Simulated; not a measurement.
# TiHg3Sb2: a trial structure relaxed, part 3 of 4

Aim: relax a trial structure of TiHg3Sb2 and see where it ends.

DFT PBE, scalar-relativistic, plane waves, PAW. Earlier steps stand in the parts before.

### 4 Coarse relaxation, continued

The end of the coarse run is made exact in the group found at a tolerance of 0.06 Å and reduced to its primitive cell.

input.yaml reads:

```yaml
crystal:
  lattice:
    - [5.7353386354, 0.0, 0.0]
    - [-2.8676693177, 4.9669489575, 0.0]
    - [0.0, 0.0, 5.4738506661]
  atoms:
    - { symbol: Ti, position: [0.0, 0.0, 0.0] }
    - { symbol: Hg, position: [0.5, 0.0, 0.5] }
    - { symbol: Hg, position: [0.5, 0.5, 0.5] }
    - { symbol: Hg, position: [0.0, 0.5, 0.5] }
    - { symbol: Sb, position: [0.3333333333, 0.6666666667, 0.0] }
    - { symbol: Sb, position: [0.6666666667, 0.3333333333, 0.0] }
basis:
  ecutwfc: 420
kpoints:
  mp_grid: { grid: [6, 6, 4] }
hamiltonian:
  xc: pbe
scf:
  occupations: { method: gaussian, width: 0.1 }
  lower_state_search: "off"
output:
  forces: true
  stress: true
  eigenvalues: true
relax:
  adjacent_minimum: "off"
  f_tol: 0.04
  max_steps: 70
  cell: { stress_tol: 0.4 }
```

Command:

```bash
$ dft run input.yaml --threads 1 --pin off --max-ram 2560MiB --backend cpu --events-out ev --progress --plain --runs-dir out
```

The log of the run:

```text
Warning: RAYON_NUM_THREADS=1 ignored (pool sized by the plan → 1); use --threads N
Engine: dft, aarch64-unknown-linux-gnu
Pseudopotentials: kind: paw
Pseudopotential: Ti, paw, valence charge 12, recommended cutoff 420 eV (normal), Ti.paw
Pseudopotential: Hg, paw, valence charge 20, recommended cutoff 420 eV (normal), Hg.paw
Pseudopotential: Sb, paw, valence charge 15, recommended cutoff 420 eV (normal), Sb.paw
Functional definition: PBE
  parameter kappa = 0.804
  parameter beta = 0.06672455060314922
  exchange = pbe_x(kappa = kappa, mu = beta*pi^2/3)
  correlation = pbe_c(beta = beta)
Crystal: 6 atoms, lattice volume = 155.934 Å³
Basis set: ecut = 420 eV, 3079 PW (Γ), exchange–correlation on 80×80×80 points (8 copies of the dense FFT grid, shifted against one another)
Bands: 62, of which v1, the nominal top of the filled ones, is band 51 counted from 1 (50 counted from 0)
Symmetry: 24 space group operations
Space group: P6/mmm (ITA 191), of the structure as read, at distance tolerance 5.4e-5 Å
k-points: 21 of 144
Non-local potential: Ti, projectors of the file, l = 0: 3, l = 1: 2, l = 2: 3, l = 3: 1
Non-local potential: Hg, projectors of the file, l = 0: 3, l = 1: 2, l = 2: 2, l = 3: 1
Non-local potential: Sb, projectors of the file, l = 0: 2, l = 1: 2, l = 2: 2, l = 3: 2
PAW form: soft (Blöchl's): semilocal exchange-correlation on the pseudo side does not see the compensation charge
PAW one-centre angular grid: Ti, 590 points (default); XC on 64 Gauss nodes
PAW one-centre angular grid: Hg, 590 points (default); XC on 64 Gauss nodes
PAW one-centre angular grid: Sb, 590 points (default); XC on 64 Gauss nodes
Initial density: superposition of atomic densities (neutral atoms: chi_scale 0, normalization atom), corrected by the library's trained network
Initial wavefunctions: pseudopotential atomic-orbital guess
Functional: x = pbe(κ = 0.804, μ = 0.2195149727645171), c = pbe(β = 0.06672455060314922)
SCF iter   1: F=—  HF=-56906.329345 eV  |F-HF|=—  |Δ(HF+E_count)|=         —  Δρ=6.99e-3  dr2=1.61e-1  ethr=1.77e-3  ⟨swp⟩=6.2  Hψ=4621  notcnv=0
preconditioner: auto → LDOS  [metal: Δε(μ)=0.059 eV  Ē_g=8.215 eV  σ=0.100 eV  W_gap=0.31  n_scr=46 (ndim 8)  ℏωp=21.0 eV  f_vac=0.025  D(μ)=4.69/eV (n_scr^D=28)  β→1.0]
SCF iter   2: F=—  HF=-56906.323522 eV  |F-HF|=—  |Δ(HF+E_count)|=   5.82e-3  Δρ=2.79e-3  dr2=2.38e-2  ethr=1.58e-4  ⟨swp⟩=2.0  Hψ=1632  notcnv=0  defer=5
SCF iter   3: F=—  HF=-56906.322114 eV  |F-HF|=—  |Δ(HF+E_count)|=   1.41e-3  Δρ=1.62e-3  dr2=8.01e-3  ethr=2.34e-5  ⟨swp⟩=2.0  Hψ=1346  notcnv=0  defer=5
SCF iter   4: F=—  HF=-56906.321630 eV  |F-HF|=—  |Δ(HF+E_count)|=   4.84e-4  Δρ=5.94e-4  dr2=1.16e-3  ethr=7.85e-6  ⟨swp⟩=1.0  Hψ=1249  notcnv=0  defer=5
SCF iter   5: F=—  HF=-56906.321569 eV  |F-HF|=—  |Δ(HF+E_count)|=   6.06e-5  Δρ=9.03e-5  dr2=2.07e-5  ethr=1.14e-6  ⟨swp⟩=1.1  Hψ=1252  notcnv=0  defer=5
SCF iter   6: F=—  HF=-56906.321568 eV  |F-HF|=—  |Δ(HF+E_count)|=   1.28e-6  Δρ=1.69e-5  dr2=4.21e-7  ethr=2.03e-8  ⟨swp⟩=2.0  Hψ=1708  notcnv=0  defer=3
SCF iter   7: F=-56906.321568 eV  HF=-56906.321568 eV  |F-HF|=3.01e-8  |Δ(HF+E_count)|=   7.40e-8  Δρ=5.62e-6  dr2=7.18e-8  ethr=9.80e-11  ⟨swp⟩=9.5  Hψ=5328  notcnv=0
SCF 1 converged in 7 iterations: F = -56906.321568 eV  dr2 = 7.18e-8
relax step   1: F+E_penalty+E_count = -56906.32156780 eV  Δ(F+E_penalty+E_count) = +0.000e0 eV  max|allowed force component| = 7.401e-17 eV/Å  Δτ_max = 0.0000 Å  P = -0.085 GPa  Ω = 155.934 Å³  (7 SCF iters, dr2 threshold 1.00e-7 eV, accepted)
Crystal: 6 atoms, lattice volume = 155.834 Å³
Basis set: ecut = 420 eV, 3043 PW (Γ), exchange–correlation on 80×80×80 points (8 copies of the dense FFT grid, shifted against one another)
Initial density: handed on by an earlier stage of this run
Initial wavefunctions: those handed on with the density
iter 1 solved again at ethr=2.65e-5 eV; its pass at ethr=3.10e-3 eV (dr2=2.70e-2 eV) is discarded
SCF iter   1: F=—  HF=-56906.539840 eV  |F-HF|=—  |Δ(HF+E_count)|=         —  Δρ=4.15e-3  dr2=2.75e-2  ethr=2.65e-5  ⟨swp⟩=1.7  Hψ=6547  notcnv=0
preconditioner: auto → LDOS  [metal: Δε(μ)=0.023 eV  Ē_g=8.274 eV  σ=0.100 eV  W_gap=0.13  n_scr=40 (ndim 8)  ℏωp=21.0 eV  f_vac=0.029  D(μ)=6.26/eV (n_scr^D=58)  β→1.0]
SCF iter   2: F=—  HF=-56906.532513 eV  |F-HF|=—  |Δ(HF+E_count)|=   7.33e-3  Δρ=2.87e-3  dr2=1.74e-2  ethr=2.65e-5  ⟨swp⟩=2.0  Hψ=2284  notcnv=0
SCF iter   3: F=—  HF=-56906.530748 eV  |F-HF|=—  |Δ(HF+E_count)|=   1.76e-3  Δρ=6.33e-4  dr2=3.85e-4  ethr=1.70e-5  ⟨swp⟩=2.0  Hψ=1757  notcnv=0
SCF iter   4: F=—  HF=-56906.530803 eV  |F-HF|=—  |Δ(HF+E_count)|=   5.45e-5  Δρ=5.17e-4  dr2=7.36e-4  ethr=3.77e-7  ⟨swp⟩=2.0  Hψ=2119  notcnv=0
SCF iter   5: F=—  HF=-56906.530761 eV  |F-HF|=—  |Δ(HF+E_count)|=   4.17e-5  Δρ=8.68e-5  dr2=1.27e-5  ethr=3.77e-7  ⟨swp⟩=1.9  Hψ=1332  notcnv=0
SCF iter   6: F=—  HF=-56906.530759 eV  |F-HF|=—  |Δ(HF+E_count)|=   1.52e-6  Δρ=1.90e-5  dr2=1.01e-6  ethr=1.25e-8  ⟨swp⟩=2.1  Hψ=1943  notcnv=0
SCF iter   7: F=-56906.530759 eV  HF=-56906.530760 eV  |F-HF|=3.72e-8  |Δ(HF+E_count)|=   9.23e-8  Δρ=6.84e-6  dr2=5.60e-8  ethr=5.88e-10  ⟨swp⟩=5.8  Hψ=4942  notcnv=0
SCF 2 converged in 7 iterations: F = -56906.530759 eV  dr2 = 5.60e-8
relax step   2: F+E_penalty+E_count = -56906.53075947 eV  Δ(F+E_penalty+E_count) = -2.092e-1 eV  max|allowed force component| = 1.449e-16 eV/Å  Δτ_max = 0.0000 Å  P = +0.257 GPa  Ω = 155.834 Å³  energy of the carried Pulay correction = -3.140e-5 eV  (7 SCF iters, dr2 threshold 6.00e-7 eV, accepted)
Crystal: 6 atoms, lattice volume = 157.350 Å³
Basis set: ecut = 420 eV, 3103 PW (Γ), exchange–correlation on 80×80×80 points (8 copies of the dense FFT grid, shifted against one another)
iter 1 solved again at ethr=6.12e-5 eV; its pass at ethr=3.10e-3 eV (dr2=6.24e-2 eV) is discarded
SCF iter   1: F=—  HF=-56906.561975 eV  |F-HF|=—  |Δ(HF+E_count)|=         —  Δρ=4.50e-3  dr2=6.20e-2  ethr=6.12e-5  ⟨swp⟩=2.0  Hψ=5742  notcnv=0
preconditioner: auto → LDOS  [metal: Δε(μ)=0.067 eV  Ē_g=8.325 eV  σ=0.100 eV  W_gap=0.36  n_scr=52 (ndim 8)  ℏωp=20.9 eV  f_vac=0.029  D(μ)=4.25/eV (n_scr^D=22)  β→1.0]
SCF iter   2: F=—  HF=-56906.557897 eV  |F-HF|=—  |Δ(HF+E_count)|=   4.08e-3  Δρ=1.21e-3  dr2=3.85e-3  ethr=6.07e-5  ⟨swp⟩=1.0  Hψ=1303  notcnv=0
SCF iter   3: F=—  HF=-56906.557792 eV  |F-HF|=—  |Δ(HF+E_count)|=   1.05e-4  Δρ=6.93e-4  dr2=1.31e-3  ethr=3.78e-6  ⟨swp⟩=2.5  Hψ=1989  notcnv=0
SCF iter   4: F=—  HF=-56906.557686 eV  |F-HF|=—  |Δ(HF+E_count)|=   1.06e-4  Δρ=1.83e-4  dr2=8.02e-5  ethr=1.28e-6  ⟨swp⟩=1.0  Hψ=1303  notcnv=0
SCF iter   5: F=—  HF=-56906.557697 eV  |F-HF|=—  |Δ(HF+E_count)|=   1.13e-5  Δρ=4.13e-5  dr2=4.52e-6  ethr=7.86e-8  ⟨swp⟩=1.3  Hψ=1313  notcnv=0
SCF iter   6: F=-56906.557697 eV  HF=-56906.557697 eV  |F-HF|=1.33e-7  |Δ(HF+E_count)|=   3.15e-7  Δρ=1.24e-5  dr2=2.79e-7  ethr=5.88e-10  ⟨swp⟩=6.4  Hψ=5419  notcnv=0
SCF 3 converged in 6 iterations: F = -56906.557697 eV  dr2 = 2.79e-7
relax step   3: F+E_penalty+E_count = -56906.55769734 eV  Δ(F+E_penalty+E_count) = -2.694e-2 eV  max|allowed force component| = 2.313e-16 eV/Å  Δτ_max = 0.0000 Å  P = +0.163 GPa  Ω = 157.350 Å³  energy of the carried Pulay correction = -4.297e-4 eV  (6 SCF iters, dr2 threshold 6.00e-7 eV, accepted)
Initial wavefunctions: pseudopotential atomic-orbital guess (no wavefunctions were taken with the density)
iter 1 solved again at ethr=5.56e-7 eV; its pass at ethr=3.10e-3 eV (dr2=5.68e-4 eV) is discarded
SCF iter   1: F=—  HF=-56906.557009 eV  |F-HF|=—  |Δ(HF+E_count)|=         —  Δρ=2.75e-4  dr2=4.36e-6  ethr=5.56e-7  ⟨swp⟩=3.0  Hψ=7747  notcnv=0
preconditioner: auto → LDOS  [metal: Δε(μ)=0.090 eV  Ē_g=8.293 eV  σ=0.100 eV  W_gap=0.48  n_scr=52 (ndim 8)  ℏωp=20.9 eV  f_vac=0.027  D(μ)=5.00/eV (n_scr^D=28)  β→1.0]
SCF iter   2: F=—  HF=-56906.558049 eV  |F-HF|=—  |Δ(HF+E_count)|=   1.04e-3  Δρ=4.63e-5  dr2=5.65e-6  ethr=4.27e-9  ⟨swp⟩=2.0  Hψ=2234  notcnv=0
SCF iter   3: F=—  HF=-56906.558048 eV  |F-HF|=—  |Δ(HF+E_count)|=   4.58e-7  Δρ=1.24e-5  dr2=1.92e-7  ethr=4.27e-9  ⟨swp⟩=2.6  Hψ=1926  notcnv=0
SCF iter   4: F=—  HF=-56906.558048 eV  |F-HF|=—  |Δ(HF+E_count)|=   1.29e-8  Δρ=8.03e-6  dr2=1.64e-7  ethr=1.89e-10  ⟨swp⟩=2.0  Hψ=2240  notcnv=0
SCF iter   5: F=—  HF=-56906.558048 eV  |F-HF|=—  |Δ(HF+E_count)|=   1.44e-8  Δρ=3.72e-6  dr2=3.52e-8  ethr=1.61e-10  ⟨swp⟩=1.0  Hψ=1302  notcnv=0
SCF iter   6: F=-56906.558048 eV  HF=-56906.558048 eV  |F-HF|=1.14e-9  |Δ(HF+E_count)|=  9.39e-10  Δρ=6.96e-7  dr2=1.41e-9  ethr=3.76e-12  ⟨swp⟩=3.0  Hψ=4268  notcnv=0
SCF 4 converged in 6 iterations: F = -56906.558048 eV  dr2 = 1.41e-9
relax step   4: F+E_penalty+E_count = -56906.55804810 eV  Δ(F+E_penalty+E_count) = -3.508e-4 eV  max|allowed force component| = 2.375e-16 eV/Å  Δτ_max = 0.0000 Å  P = +0.170 GPa  Ω = 157.350 Å³  stress off target by 3.75e-1 GPa  SCF on the basis re-selected at this cell (its energy is not comparable with the rows above)  (6 SCF iters)
basis re-selected at this cell: Δ(F+E_penalty+E_count) = -3.508e-4 eV, ΔP = +0.007 GPa vs the last step (what re-selecting the basis moved, of the pressure what is left beyond the Pulay correction that the steps carried, after the strain that the cell walked since its last selection, with what the two solves' SCF thresholds leave and, on support functions, any second-order correction that the steps lacked; it is no measure of the basis error at this ecutwfc). This SCF's stress stands 3.75e-1 GPa from its target on what of the cell is left free (relax.cell.stress_tol is 4.00e-1 GPa) and its largest allowed force component is 2.37e-16 eV/Å (relax.f_tol is 4.00e-2 eV/Å): within both
SCF converged after 6 iterations
Free energy (F): -56906.558048 eV
Harris-Foulkes:  -56906.558048 eV  (|F-HF|=1.14e-9)
Internal energy: -56906.533031 eV  (E = F + TS)
E sigma→0 (E₀):  -56906.545540 eV
Entropy (-TS):   -0.025017 eV (-4.170 meV/atom)
Fermi energy:    12.054621 eV
--- Per-component energies (eV) ---
  E_band       = -1814.838806
  E_kinetic    = 2493.113372
  E_local      = -13375.021534  (includes V_loc(G=0)·N_el)
  E_nonlocal   = 949.302624
  E_hartree    = 5849.498991
  E_xc         = -1034.686627
  E_vxc        = -1100.171070  (∫ρ·V_xc dr)
  E_paw        = -40029.877960  (= ΣΔE_a)
  E_vpaw       = -2481.063062  (= ΣTr[D̂ρ^β])
  E_aug_tail   = 0.002900  (compensation charges beyond the density's cutoff)
  E_ewald      = -11758.864797
  E_smearing   = -0.025017  (= −TS)
  E_closure    = -0.000000  (closes the sum)
  Σ components = -56906.558048   (vs F -56906.558048, Δ=0.00e0)
--- Forces (eV/Å), atoms counted from 1 ---
  atom   1  Ti     0.00000000    -0.00000000     0.00000000
  atom   2  Hg     0.00000000     0.00000000     0.00000000
  atom   3  Hg     0.00000000     0.00000000     0.00000000
  atom   4  Hg     0.00000000     0.00000000     0.00000000
  atom   5  Sb     0.00000000     0.00000000    -0.00000000
  atom   6  Sb    -0.00000000    -0.00000000     0.00000000
  max |Σ_I F_I| component: 1.85e-17 eV/Å
--- Stress (GPa, compression-positive) ---
        0.067192       0.000000      -0.000000
        0.000000       0.067192      -0.000000
       -0.000000      -0.000000       0.375132
  P = ⅓ Tr σ = 0.1698 GPa (1.698 kbar)
--- Band table (eV; the first three rows and the last of 21) ---
  k-point 0: bands = ["-103.3415", "-103.3346", "-103.3346", "-51.9493", "-51.8343", "-51.8343", "-51.7492", "-51.7437", "-51.7437", "-51.7335", "-51.7335", "-51.7164", "-45.7270", "-22.2733", "-21.8206", "-21.8206", "-17.0486", "-17.0014", "-16.9999", "-16.9999", "-16.9762", "-16.9762", "-16.9158", "-16.9158", "-16.8755", "-16.8755", "0.7173", "2.2243", "3.2523", "3.2523", "3.4487", "4.1359", "4.4072", "4.4072", "4.7492", "5.0646", "5.0646", "5.4590", "5.5577", "5.5577", "5.5765", "5.5765", "6.4698", "6.6913", "7.9018", "8.8105", "8.8105", "10.9839", "10.9839", "11.7715", "12.2898", "12.2898", "12.4261", "12.9915", "12.9915", "13.1408", "13.8349", "14.2369", "14.2369", "14.5987", "14.5987", "15.4103"]
  k-point 1: bands = ["-103.3415", "-103.3346", "-103.3346", "-51.9493", "-51.8343", "-51.8343", "-51.7492", "-51.7437", "-51.7437", "-51.7335", "-51.7335", "-51.7164", "-45.7270", "-22.2733", "-21.8206", "-21.8206", "-17.0484", "-17.0015", "-17.0001", "-17.0001", "-16.9761", "-16.9761", "-16.9157", "-16.9157", "-16.8755", "-16.8755", "0.9180", "2.1257", "3.2309", "3.2537", "3.2537", "4.1367", "4.3957", "4.3957", "5.1389", "5.1389", "5.2005", "5.2106", "5.4585", "5.5715", "5.5715", "5.5754", "5.5754", "6.6913", "8.6533", "8.6533", "9.8889", "10.4710", "11.2172", "11.2172", "12.1707", "12.1707", "12.4809", "12.6171", "12.6171", "13.7434", "13.7434", "13.8486", "14.2696", "14.2696", "14.5554", "16.0480"]
  k-point 2: bands = ["-103.3415", "-103.3346", "-103.3346", "-51.9492", "-51.8343", "-51.8343", "-51.7492", "-51.7437", "-51.7437", "-51.7335", "-51.7335", "-51.7164", "-45.7270", "-22.2733", "-21.8206", "-21.8206", "-17.0483", "-17.0016", "-17.0002", "-17.0002", "-16.9761", "-16.9761", "-16.9157", "-16.9157", "-16.8755", "-16.8755", "1.2213", "1.9266", "3.0778", "3.2551", "3.2551", "4.1282", "4.3843", "4.3843", "4.5370", "5.2142", "5.2142", "5.4580", "5.5744", "5.5744", "5.5932", "5.5932", "5.6703", "6.6913", "8.4815", "8.4815", "9.6271", "11.6865", "11.6865", "11.8214", "11.8214", "11.8690", "12.3050", "12.3050", "12.9023", "13.6389", "13.6389", "13.6508", "13.9629", "13.9629", "14.5275", "15.5279"]
  k-point 20: bands = ["-103.3381", "-103.3381", "-103.3346", "-51.8801", "-51.8801", "-51.8035", "-51.7748", "-51.7422", "-51.7422", "-51.7414", "-51.7414", "-51.7335", "-45.7270", "-22.2733", "-21.8205", "-21.8205", "-17.0295", "-17.0295", "-17.0027", "-16.9882", "-16.9882", "-16.9736", "-16.9424", "-16.8910", "-16.8910", "-16.8494", "2.3862", "2.3862", "3.5458", "3.5458", "3.7046", "4.4939", "4.5057", "4.5057", "4.5321", "4.5321", "4.9509", "4.9509", "5.0637", "5.1511", "5.1511", "5.3085", "5.4922", "6.0943", "6.0943", "7.5328", "8.8028", "10.9881", "10.9881", "12.2823", "12.3340", "12.3340", "13.2844", "13.2844", "13.5010", "13.5010", "14.3135", "15.2408", "15.5509", "15.9353", "15.9353", "16.4708"]
--- Relaxed structure (3 steps of the walk, 3 accepted, 1 SCFs on fresh bases) ---
  F+E_penalty+E_count = -56906.55804810 eV   max|allowed force component| = 2.375e-16 eV/Å   (the final SCF, on the basis selected at the relaxed cell)
  cell:  # Å, volume = 157.3504 Å³
    - [5.55755554327471, -3.283514696522384e-33, -6.15659005597947e-34]
    - [-2.778777771637355, 4.812984283418927, -1.3509413293856557e-33]
    - [-3.2643867860675893e-34, -1.8280566001978496e-33, 5.882604540269037]
  atoms:
    - { symbol: Ti, position: [1.0900124198042199e-34, 2.584993941424137e-35, -2.649503788858676e-35] }
    - { symbol: Hg, position: [0.5, -1.2924969707120697e-35, 0.5] }
    - { symbol: Hg, position: [0.5, 0.5, 0.5] }
    - { symbol: Hg, position: [1.2432333226944355e-34, 0.5, 0.5] }
    - { symbol: Sb, position: [0.3333333333333333, 0.6666666666666667, 4.199501682629079e-36] }
    - { symbol: Sb, position: [0.6666666666666667, 0.3333333333333333, -1.9256624079255258e-35] }
```

Run time: 85 s. Hardware: 1 thread of Arm Neoverse N1, shared host; peak memory 0.52 GiB.

Step by step:

| step | E - E(step 1) (eV/cell) | largest force component (eV/Å) | pressure (GPa) | volume (Å³) |
| --- | --- | --- | --- | --- |
| 1 | 0.0000 | 0.0000 | -0.08 | 155.93 |
| 2 | -0.2092 | 0.0000 | 0.26 | 155.83 |
| 3 | -0.2361 | 0.0000 | 0.16 | 157.35 |
| 4 | -0.2365 | 0.0000 | 0.17 | 157.35 |

Step 1 is the start. Step 4 repeats the geometry before it on a plane-wave basis chosen anew for that cell, so its energy need not be comparable with the rows above.

|  | before | after | change |
| --- | --- | --- | --- |
| a (Å) | 5.735 | 5.558 | -3.1 % |
| b (Å) | 5.735 | 5.558 | -3.1 % |
| c (Å) | 5.474 | 5.883 | +7.5 % |
| volume (Å³/atom) | 25.99 | 26.23 | +0.9 % |
| shortest distance (Å) | 2.868 | 2.779 | -3.1 % |
| space group (0.01 Å) | P6/mmm | P6/mmm | same |

Forces and stress were held to the start's 24 operations: a distortion of lower symmetry was not tested.

(Continued in part 4 of 4.)
